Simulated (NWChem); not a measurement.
Atomisation of tert-butanol (C4H10O)

SMILES: CC(O)(C)C
```xyz
15

C      0.7956     0.3182    -1.2644
C     -0.0182     0.0037     0.0000
C      0.7956     0.3182     1.2644
C     -0.4801    -1.4549     0.0000
O     -1.2218     0.7763     0.0000
H      1.7113    -0.2919    -1.3231
H      0.1897     0.1270    -2.1635
H      1.1009     1.3788    -1.2782
H      0.1897     0.1270     2.1635
H      1.7113    -0.2919     1.3231
H      1.1009     1.3788     1.2782
H      0.3781    -2.1443     0.0000
H     -1.0951    -1.6575    -0.8901
H     -1.0951    -1.6575     0.8901
H     -0.9744     1.7107     0.0000
```
Charge 0, spin multiplicity 1.

The numbers come from NWChem runs, not from measurements. Structure: optimised with B3LYP/def2-SVP, held to Cs symmetry and with no frequency check, so it may be a saddle point. It is one conformer; others weren't searched.

Basis set: def2-SVP. The atomisation energy is electronic alone: no zero-point, thermal, spin-orbit or counterpoise terms. No value is extrapolated to the basis-set limit. Free atoms are single determinants with multiplicities C 3, O 3, H 2. Correlated methods freeze the same cores in atoms and molecule, 5 orbitals in all.

B3LYP has NWChem's definition, with VWN1-RPA local correlation. No SCF solution was tested for a lower state. Open-shell Hartree-Fock references start from PBE0 orbitals.

Question: For the atomisation energy, LDA (SVWN5) gives 1610.1 kcal/mol and HF gives 1063.2 kcal/mol. What do MP2, CAM-B3LYP, PBE give?

Answer: MP2: 1358.3 kcal/mol; CAM-B3LYP: 1414.2 kcal/mol; PBE: 1432.9 kcal/mol.
